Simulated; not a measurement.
# H2S: atomisation energy in Python

Aim: an atomisation energy, for H2S, run from a script. SMILES: S.

Computed with an electronic-structure code, driven from Python. Level of theory: PBE0+D4/6-31G*.

## (1) Starting point

Bond lengths: S1–H2 1.341 Å, S1–H3 1.341 Å. Angles: H2–S1–H3 93.4°.

No structure file is read: the coordinates are typed or built in the script.

## (2) Script

The input, tae_h2s.py:

```python
from collections import Counter

import dft
from ase import Atoms


def energy(molecule, charge=0, unpaired=0):
    calc = (
        molecule.calculation()
        .basis(gaussian="6-31G*")
        .functional("pbe0", dispersion="d4")
    )
    if charge:
        calc = calc.charge(charge)
    if unpaired:
        calc = calc.spin("collinear", total=unpaired)
    return calc.run().report["free_energy_ev"]

atoms = Atoms(["S", "H", "H"], positions=[
    [-0.0361, 0.6122, 0.0],
    [-0.956, -0.3635, 0.0],
    [0.9921, -0.2487, 0.0],
])
mol = dft.Crystal.molecule_from_ase(atoms)

unpaired = {"S": 2, "H": 1}
counts = Counter(site.symbol for site in mol.cartesian_sites)
atom_energy = {s: energy(dft.Crystal.molecule().atom(s, (0, 0, 0)), 0, unpaired[s]) for s in counts}
whole = energy(mol, 0, 0)
for s, e in atom_energy.items():
    print(f"{s:2s} x{counts[s]}  {e:14.5f} eV")
print(f"H2S: {whole:.5f} eV")
split = sum(counts[s] * e for s, e in atom_energy.items()) - whole
print(f"atomisation energy (no zero-point term): {96.485332 * split:.1f} kJ/mol, {split / sum(counts.values()):.3f} eV an atom")
```

## (3) What the engine is handed

The engine receives this input (first run):

```yaml
crystal:
  periodic: [false, false, false]
  atoms:
    - { symbol: S, position_ang: [0.0, 0.0, 0.0] }
basis:
  gaussian:
    orbitals: "6-31G*"
hamiltonian:
  xc: pbe0
  dispersion: d4
magnetization:
  spin_polarized: true
  initial_magnetization: 2.0
```

## (4) The run

Launch:

```sh
> python tae_h2s.py
```

What it wrote:

```text
S  x1    -10828.69749 eV
H  x2       -13.58146 eV
H2S: -10863.39579 eV
atomisation energy (no zero-point term): 727.1 kJ/mol, 2.512 eV an atom
```

Run time: 1.2 s. Hardware: 1 thread of Intel Xeon Platinum 8375C at 2.90GHz (Ice Lake), shared host; peak memory 0.15 GiB.

## (5) Inputs of later runs

The engine's inputs for the other runs:

Run 2, against run 1:

```diff
@@ -4 +4 @@
-    - { symbol: S, position_ang: [0.0, 0.0, 0.0] }
+    - { symbol: H, position_ang: [0.0, 0.0, 0.0] }
@@ -13 +13 @@
-  initial_magnetization: 2.0
+  initial_magnetization: 1.0
```

Run 3, against run 1:

```diff
@@ -4 +4,3 @@
-    - { symbol: S, position_ang: [0.0, 0.0, 0.0] }
+    - { symbol: S, position_ang: [-0.0361, 0.6122, 0.0] }
+    - { symbol: H, position_ang: [-0.956, -0.3635, 0.0] }
+    - { symbol: H, position_ang: [0.9921, -0.2487, 0.0] }
@@ -11,3 +12,0 @@
-magnetization:
-  spin_polarized: true
-  initial_magnetization: 2.0
```

Lines on the test bed's own set-up are left out of the output.

## (6) Run by run

The 3 runs, in the order started:

```csv
run,system,unpaired or total moment,energy (eV),<S²>,SCF cycles,CPU time (s)
1,S,2,-10828.6975,2.00,11,0.23
2,H,1,-13.5815,0.75,6,0.06
3,H2S,not set,-10863.3958,0.00,12,0.38
```

Totals carry meaning only in balanced differences at one level of theory.

## (7) What came out

| quantity | value |
| --- | --- |
| atomisation energy, no zero point | 727.1 kJ/mol |
| runs compared | 3 |

Zero-point motion and spin-orbit terms of the atoms are left out, and both would lower it. 727.1 kJ/mol from the electronic energies, without the zero-point term. The geometry is a force-field or estimated start, not a minimum of this method, and the basis set is short of its limit. All parts are taken at fixed geometry, without zero-point energy.
